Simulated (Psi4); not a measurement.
# BHLYP/def2-TZVP (density fitting) run of C3F6 (hexafluoropropylene)

Aim: the vertical ionisation energy of C3F6 (hexafluoropropylene) at BHLYP/def2-TZVP (density fitting), from 2 runs. 

Program for the calculation: Psi4 1.11.

## 1. Starting point

C3F6: 9 atoms, total charge 0, spin state singlet. SMILES: `FC(F)=C(F)C(F)(F)F`. The coordinates come from a PBE0-D4/def2-TZVP relaxation.

Bond lengths: F1–C2 1.301 Å, C2–F3 1.303 Å, C2–C4 1.326 Å, C4–F5 1.331 Å, C4–C6 1.496 Å, C6–F7 1.336 Å, C6–F8 1.336 Å, C6–F9 1.328 Å. Some angles: F1–C2–F3 112.0°, F1–C2–C4 125.6°, F3–C2–C4 122.4°, C2–C4–F5 119.2°, C2–C4–C6 127.4°, F5–C4–C6 113.4°, C4–C6–F7 110.5°, C4–C6–F8 110.5°, C4–C6–F9 111.9°, F7–C6–F8 107.1°.

## 2. The energy at BHLYP/def2-TZVP (density fitting)

The input, job.json:

```json
{
  "schema_name": "qcschema_input",
  "schema_version": 1,
  "molecule": {
    "schema_name": "qcschema_molecule",
    "schema_version": 2,
    "symbols": ["F", "C", "F", "C", "F", "C", "F", "F", "F"],
    "geometry": [3.82389861, -0.51236144, 1.12108002, 2.47888604, -0.15089463, -0.90412057, 3.87051815, -0.06659395, -2.93444232, -0.0131147, 0.10958522, -0.97313337, -1.14727163, 0.47037173, -3.18885614, -1.80614354, 0.04860376, 1.21178688, -3.49644686, -1.80308218, 0.91710299, -3.09486117, 2.21430548, 1.35827845, -0.6154838, -0.30993398, 3.39228516],
    "molecular_charge": 0,
    "molecular_multiplicity": 1,
    "fix_symmetry": "c1",
    "fix_com": true,
    "fix_orientation": true
  },
  "driver": "energy",
  "model": {
    "method": "bhhlyp",
    "basis": "def2-TZVP"
  },
  "keywords": {
    "reference": "rks",
    "puream": true,
    "e_convergence": 1e-09,
    "d_convergence": 1e-08,
    "scf_type": "df",
    "dft_radial_points": 99,
    "dft_spherical_points": 590,
    "scf_properties": ["QUADRUPOLE", "WIBERG_LOWDIN_INDICES", "MULLIKEN_CHARGES"]
  }
}
```

Launch:

```sh
psi4 --qcschema job.json -n 1 --memory 2200MB
```

stdout:

```text
Psi4 1.11 release

   => Loading Basis Set <=

    Name: DEF2-TZVP
    Role: ORBITAL
    Keyword: BASIS

         ---------------------------------------------------------
                                   SCF
                              RKS Reference
                        1 Threads,   2098 MiB Core
         ---------------------------------------------------------

  ==> Geometry <==

    Molecular point group: c1
    Full point group: C1

    Geometry (in Bohr), charge = 0, multiplicity = 1:

       Center              X                  Y                   Z               Mass
    ------------   -----------------  -----------------  -----------------  -----------------
         F            3.823898610000    -0.512361440000     1.121080020000    18.998403162730
         C            2.478886040000    -0.150894630000    -0.904120570000    12.000000000000
         F            3.870518150000    -0.066593950000    -2.934442320000    18.998403162730
         C           -0.013114700000     0.109585220000    -0.973133370000    12.000000000000
         F           -1.147271630000     0.470371730000    -3.188856140000    18.998403162730
         C           -1.806143540000     0.048603760000     1.211786880000    12.000000000000
         F           -3.496446860000    -1.803082180000     0.917102990000    18.998403162730
         F           -3.094861170000     2.214305480000     1.358278450000    18.998403162730
         F           -0.615483800000    -0.309933980000     3.392285160000    18.998403162730

  Running in c1 symmetry.

  Rotational constants: A =      0.08580  B =      0.04203  C =      0.03307 [cm^-1]
  Rotational constants: A =   2572.21938  B =   1259.96850  C =    991.28187 [MHz]
  Nuclear repulsion =  512.614790003591224

  Charge       = 0
  Multiplicity = 1
  Electrons    = 72
  Nalpha       = 36
  Nbeta        = 36

  ==> Algorithm <==

  SCF Algorithm Type is DF.
  DIIS enabled.
  MOM disabled.
  Fractional occupation disabled.
  Guess Type is SAD.
  Energy threshold   = 1.00e-09
  Density threshold  = 1.00e-08
  Integral threshold = 1.00e-12

  ==> Primary Basis <==

  Basis Set: DEF2-TZVP
    Blend: DEF2-TZVP
    Number of shells: 99
    Number of basis functions: 279
    Number of Cartesian functions: 324
    Spherical Harmonics?: true
    Max angular momentum: 3

  ==> DFT Potential <==

   => LibXC <=

    Version 7.1.2

   => Composite Functional: BHANDHLYP <=

    BHandHLYP Hyb-GGA Exchange-Correlation Functional

    Defined through Gaussian implementation.

    Deriv               =              1
    GGA                 =           TRUE
    Meta                =          FALSE

    Exchange Hybrid     =           TRUE
    MP2 Hybrid          =          FALSE

   => Exchange Functionals <=

    0.5000         Becke 88

   => Exact (HF) Exchange <=

    0.5000               HF

   => Correlation Functionals <=

    1.0000   Lee, Yang & Parr

   => LibXC Density Thresholds  <==

    XC_HYB_GGA_XC_BHANDHLYP:  1.00E-15

   => Molecular Quadrature <=

    Radial Scheme          =       TREUTLER
    Pruning Scheme         =           NONE
    Nuclear Scheme         =       TREUTLER

    Blocking Scheme        =         OCTREE
    BS radius alpha        =              1
    Pruning alpha          =              1
    Radial Points          =             99
    Spherical Points       =            590
    Total Points           =         498616
    Total Blocks           =           3583
    Max Points             =            256
    Max Functions          =            242
    Weights Tolerance      =       1.00E-15

   => Loading Basis Set <=

    Name: (DEF2-TZVP AUX)
    Role: JKFIT
    Keyword: DF_BASIS_SCF

  ==> Integral Setup <==

  DFHelper Memory: AOs need 0.371 GiB; user supplied 0.371 GiB.
  SCF_SUBTYPE=INCORE selected. In-core MEM_DF algorithm will be used.
  Using in-core AOs.

  ==> MemDFJK: Density-Fitted J/K Matrices <==

    J tasked:                   Yes
    K tasked:                   Yes
    wK tasked:                   No
    Memory [MiB]:               380
    Algorithm:                 Core
    Schwarz Cutoff:           1E-12
    Mask sparsity (%):      11.7933
    Fitting Condition:        1E-10

   => Auxiliary Basis Set <=

  Basis Set: (DEF2-TZVP AUX)
    Blend: DEF2-UNIVERSAL-JKFIT
    Number of shells: 225
    Number of basis functions: 687
    Number of Cartesian functions: 825
    Spherical Harmonics?: true
    Max angular momentum: 4

  Cached 33.4% of DFT collocation blocks in 0.814 [GiB].

  Minimum eigenvalue in the overlap matrix is 9.8925743502E-05.
  Reciprocal condition number of the overlap matrix is 1.3381541748E-05.
    Using symmetric orthogonalization.

  ==> Pre-Iterations <==

  SCF Guess: Superposition of Atomic Densities via on-the-fly atomic UHF (no occupation information).

   -------------------------
    Irrep   Nso     Nmo
   -------------------------
     A        279     279
   -------------------------
    Total     279     279
   -------------------------

  ==> Iterations <==

                           Total Energy        Delta E     RMS |[F,P]|

   @DF-RKS iter SAD:  -713.01111723196937   -7.13011e+02   0.00000e+00
   @DF-RKS iter   1:  -713.23615485123207   -2.25038e-01   2.23859e-03 DIIS/ADIIS
   @DF-RKS iter   2:  -713.25619263242743   -2.00378e-02   2.14953e-03 DIIS/ADIIS
   @DF-RKS iter   3:  -713.35595196457780   -9.97593e-02   2.12665e-04 DIIS/ADIIS
   @DF-RKS iter   4:  -713.35715466705312   -1.20270e-03   7.55440e-05 DIIS
   @DF-RKS iter   5:  -713.35731234284879   -1.57676e-04   2.92267e-05 DIIS
   @DF-RKS iter   6:  -713.35733301284858   -2.06700e-05   5.79434e-06 DIIS
   @DF-RKS iter   7:  -713.35733402158939   -1.00874e-06   1.32680e-06 DIIS
   @DF-RKS iter   8:  -713.35733408730709   -6.57177e-08   5.33967e-07 DIIS
   @DF-RKS iter   9:  -713.35733409559157   -8.28447e-09   1.80230e-07 DIIS
   @DF-RKS iter  10:  -713.35733409640488   -8.13316e-10   4.18171e-08 DIIS
   @DF-RKS iter  11:  -713.35733409646787   -6.29825e-11   1.09630e-08 DIIS
   @DF-RKS iter  12:  -713.35733409647241   -4.54747e-12   4.58497e-09 DIIS
  Energy and wave function converged.

  ==> Post-Iterations <==

   Electrons on quadrature grid:
      Ntotal   =   71.9999999934 ; deviation = -6.567e-09

    Orbital Energies [Eh]
    ---------------------

    Doubly Occupied:

       1A    -25.392977     2A    -25.390759     3A    -25.370326
       4A    -25.363360     5A    -25.362650     6A    -25.362637
       7A    -10.882426     8A    -10.814167     9A    -10.725032
      10A     -1.512995    11A     -1.505478    12A     -1.445626
      13A     -1.434236    14A     -1.419389    15A     -1.413047
      16A     -0.969870    17A     -0.863501    18A     -0.788586
      19A     -0.747693    20A     -0.732270    21A     -0.719431
      22A     -0.709646    23A     -0.679461    24A     -0.674817
      25A     -0.611017    26A     -0.597340    27A     -0.595053
      28A     -0.592060    29A     -0.587519    30A     -0.582083
      31A     -0.572925    32A     -0.551636    33A     -0.549724
      34A     -0.534073    35A     -0.497610    36A     -0.356535

    Virtual:

      37A      0.023802    38A      0.073037    39A      0.091250
      40A      0.149485    41A      0.190048    42A      0.195594
      43A      0.204665    44A      0.240518    45A      0.244680
      46A      0.258645    47A      0.270557    48A      0.294360
      49A      0.300425    50A      0.309511    51A      0.320665
      52A      0.328516    53A      0.363023    54A      0.384220
      55A      0.416776    56A      0.496349    57A      0.506689
      58A      0.510545    59A      0.529671    60A      0.553165
      61A      0.570389    62A      0.583694    63A      0.585008
      64A      0.621481    65A      0.638926    66A      0.639482
      67A      0.669807    68A      0.707848    69A      0.749808
      70A      0.759417    71A      0.759601    72A      0.787553
      73A      0.800577    74A      0.810835    75A      0.825666
      76A      0.827022    77A      0.903263    78A      0.923577
      79A      0.943935    80A      0.957216    81A      0.960205
      82A      0.973164    83A      0.984689    84A      1.000076
      85A      1.018959    86A      1.024680    87A      1.092968
      88A      1.144785    89A      1.167586    90A      1.210191
      91A      1.223605    92A      1.262092    93A      1.310103
      94A      1.335657    95A      1.409162    96A      1.440765
      97A      1.470292    98A      1.610399    99A      1.640214
     100A      1.694750   101A      1.759645   102A      1.807808
     103A      1.841394   104A      1.852625   105A      1.913434
     106A      1.952810   107A      1.957026   108A      1.974358
     109A      2.024283   110A      2.026213   111A      2.045270
     112A      2.074473   113A      2.172783   114A      2.178337
     115A      2.198517   116A      2.225035   117A      2.239642
     118A      2.266459   119A      2.270676   120A      2.320147
     121A      2.392379   122A      2.415138   123A      2.417927
     124A      2.461134   125A      2.491887   126A      2.505227
     127A      2.512553   128A      2.555946   129A      2.580070
     130A      2.607260   131A      2.621183   132A      2.646030
     133A      2.712575   134A      2.729932   135A      2.761864
     136A      2.773877   137A      2.823175   138A      2.878786
     139A      2.912868   140A      2.920697   141A      2.944598
     142A      3.007625   143A      3.059164   144A      3.065004
     145A      3.066541   146A      3.093563   147A      3.101640
     148A      3.143132   149A      3.148921   150A      3.222998
     151A      3.247123   152A      3.247739   153A      3.254365
     154A      3.301543   155A      3.318984   156A      3.323232
     157A      3.334986   158A      3.354414   159A      3.392737
     160A      3.422581   161A      3.426337   162A      3.475053
     163A      3.514390   164A      3.523042   165A      3.608206
     166A      3.663319   167A      3.698076   168A      3.822354
     169A      3.834265   170A      3.855397   171A      3.883792
     172A      3.896976   173A      3.922983   174A      3.949989
     175A      3.984182   176A      4.022993   177A      4.027120
     178A      4.050472   179A      4.059430   180A      4.082707
     181A      4.104543   182A      4.138979   183A      4.159704
     184A      4.190810   185A      4.292166   186A      4.308034
     187A      4.432824   188A      4.503584   189A      4.549450
     190A      4.643765   191A      4.864962   192A      4.894321
     193A      5.086043   194A      5.162543   195A      5.377337
     196A      5.449716   197A      5.541059   198A      5.670837
     199A      6.954778   200A      6.972406   201A      6.980097
     202A      6.986928   203A      6.990765   204A      6.992383
     205A      6.992910   206A      7.000478   207A      7.004814
     208A      7.005765   209A      7.005815   210A      7.010913
     211A      7.014306   212A      7.016696   213A      7.023406
     214A      7.032220   215A      7.087286   216A      7.106310
     217A      7.115041   218A      7.130647   219A      7.144542
     220A      7.155425   221A      7.201136   222A      7.206312
     223A      7.221075   224A      7.234952   225A      7.287150
     226A      7.311440   227A      7.314180   228A      7.400725
     229A      7.401689   230A      7.475380   231A      7.517471
     232A      7.536498   233A      7.559071   234A      7.586192
     235A      7.677465   236A      7.699142   237A      7.765188
     238A      7.775751   239A      7.793219   240A      8.206495
     241A      8.438614   242A      8.465853   243A      8.490848
     244A      8.497160   245A      8.507906   246A      8.558910
     247A      8.569214   248A      8.580679   249A      8.646964
     250A      8.658344   251A      8.706745   252A      8.738712
     253A      8.864920   254A      8.905385   255A      8.931708
     256A      8.956369   257A      8.972103   258A      9.015913
     259A      9.046871   260A      9.067259   261A      9.106340
     262A      9.120449   263A      9.131005   264A      9.152247
     265A      9.175609   266A      9.186160   267A      9.224519
     268A      9.275979   269A      9.301195   270A      9.341662
     271A     22.880572   272A     23.214868   273A     23.597254
     274A     57.622292   275A     57.738498   276A     57.786121
     277A     57.837628   278A     57.881165   279A     57.989163

    Final Occupation by Irrep:
              A
    DOCC [    36 ]
    NA   [    36 ]
    NB   [    36 ]

  @DF-RKS Final Energy:  -713.35733409647241

   => Energetics <=

    Nuclear Repulsion Energy =            512.6147900035912244
    One-Electron Energy =               -2008.6946329577301640
    Two-Electron Energy =                 823.6308227406144624
    DFT Exchange-Correlation Energy =     -40.9083138829478941
    Empirical Dispersion Energy =           0.0000000000000000
    VV10 Nonlocal Energy =                  0.0000000000000000
    Total Energy =                       -713.3573340964724139

Computation Completed

Properties will be evaluated at   0.000000,   0.000000,   0.000000 [a0]

Properties computed using the SCF density matrix

 Multipole Moments:

 ------------------------------------------------------------------------------------
     Multipole            Electronic (a.u.)      Nuclear  (a.u.)        Total (a.u.)
 ------------------------------------------------------------------------------------

 L = 1.  Multiply by 2.5417464519 to convert [e a0] to [Debye]
 Dipole X            :          2.4125375           -1.9790535            0.4334840
 Dipole Y            :         -0.0155092           -0.0218830           -0.0373921
 Dipole Z            :         -2.0542883            1.9962311           -0.0580573
 Magnitude           :                                                    0.4389501

 L = 2.  Multiply by 1.3450342976 to convert [e a0^2] to [Debye ang]
 Quadrupole XX       :       -569.9616484          534.3564461          -35.6052023
 Quadrupole XY       :         30.9869309          -30.8096268            0.1773041
 Quadrupole XZ       :        142.5919872         -142.6981840           -0.1061969
 Quadrupole YY       :       -112.8871516           78.8694483          -34.0177033
 Quadrupole YZ       :         13.9181867          -13.6544466            0.2637401
 Quadrupole ZZ       :       -363.7147196          327.4686523          -36.2460673
 Traceless XX        :       -221.1071419          220.7915972           -0.3155447
 Traceless YY        :        235.9673550         -234.6954006            1.2719544
 Traceless ZZ        :        -14.8602131           13.9038034           -0.9564097

 ------------------------------------------------------------------------------------
  Mulliken Charges: (a.u.)
   Center  Symbol    Alpha    Beta     Spin     Total
       1     F     4.57944  4.57944  0.00000 -0.15889
       2     C     2.78576  2.78576  0.00000  0.42847
       3     F     4.58181  4.58181  0.00000 -0.16363
       4     C     2.96444  2.96444  0.00000  0.07111
       5     F     4.59986  4.59986  0.00000 -0.19972
       6     C     2.70961  2.70961  0.00000  0.58078
       7     F     4.59335  4.59335  0.00000 -0.18669
       8     F     4.59334  4.59334  0.00000 -0.18667
       9     F     4.59238  4.59238  0.00000 -0.18477

   Total alpha = 36.00000, Total beta = 36.00000, Total charge =  0.00000

  Wiberg Bond Indices using Orthogonal Lowdin Orbitals:

  Irrep: 1 Size: 9 x 9

                 1                   2                   3                   4                   5

    1     0.00000000000000     1.83448152759905     0.08442232172979     0.15768279133697     0.01405185662095
    2     1.83448152759905     0.00000000000000     1.82671652439141     1.86152923368254     0.16925722675635
    3     0.08442232172979     1.82671652439141     0.00000000000000     0.16861572056056     0.01210503360416
    4     0.15768279133697     1.86152923368254     0.16861572056056     0.00000000000000     1.71431245861208
    5     0.01405185662095     0.16925722675635     0.01210503360416     1.71431245861208     0.00000000000000
    6     0.01512688314684     0.20765599791451     0.01370028177888     1.09349192207457     0.10445128425956
    7     0.00161546247289     0.01482787077201     0.00230103783547     0.11330652664514     0.00505366432299
    8     0.00161173181596     0.01479876002966     0.00229936329150     0.11334349992202     0.00508722604275
    9     0.01299634921162     0.01913238767169     0.00082201693586     0.10509863436290     0.00786754911171

                 6                   7                   8                   9

    1     0.01512688314684     0.00161546247289     0.00161173181596     0.01299634921162
    2     0.20765599791451     0.01482787077201     0.01479876002966     0.01913238767169
    3     0.01370028177888     0.00230103783547     0.00229936329150     0.00082201693586
    4     1.09349192207457     0.11330652664514     0.11334349992202     0.10509863436290
    5     0.10445128425956     0.00505366432299     0.00508722604275     0.00786754911171
    6     0.00000000000000     1.74675223526960     1.74678568725351     1.76411131136862
    7     1.74675223526960     0.00000000000000     0.08032936478352     0.07803714024937
    8     1.74678568725351     0.08032936478352     0.00000000000000     0.07803271242008
    9     1.76411131136862     0.07803714024937     0.07803271242008     0.00000000000000

  Atomic Valences:

 #  #
 Irrep: 1
      1:    2.121988923934065
      2:    5.948399528817221
      3:    2.110982300127633
      4:    5.327380787196779
      5:    2.032186299330541
      6:    6.692075603066090
      7:    2.042223302350997
      8:    2.042288345559004
      9:    2.066098101331855

	total time  =         55 seconds =       0.92 minutes

    Psi4 run time: 0:00:54.85
```

The result, in JSON:

```text
{
 "driver": "energy",
 "model": {
  "method": "bhhlyp",
  "basis": "def2-TZVP"
 },
 "success": true,
 "return_result": -713.3573340964724,
 "properties": {
  "calcinfo_nbasis": 279,
  "calcinfo_nmo": 279,
  "calcinfo_nalpha": 36,
  "calcinfo_nbeta": 36,
  "calcinfo_natom": 9,
  "nuclear_repulsion_energy": 512.6147900035912,
  "return_energy": -713.3573340964724,
  "scf_one_electron_energy": -2008.6946329577302,
  "scf_two_electron_energy": 823.6308227406145,
  "scf_xc_energy": -40.908313882947894,
  "scf_dipole_moment": [0.4334839977063041, -0.03739211737479779, -0.058057259889193524],
  "scf_total_energy": -713.3573340964724,
  "scf_iterations": 12
 }
}
```

It took 56 s on 1 thread of AMD EPYC 7R43 (Zen 3), shared host; peak memory 1.5 GiB.

[end of part 1 of 2]
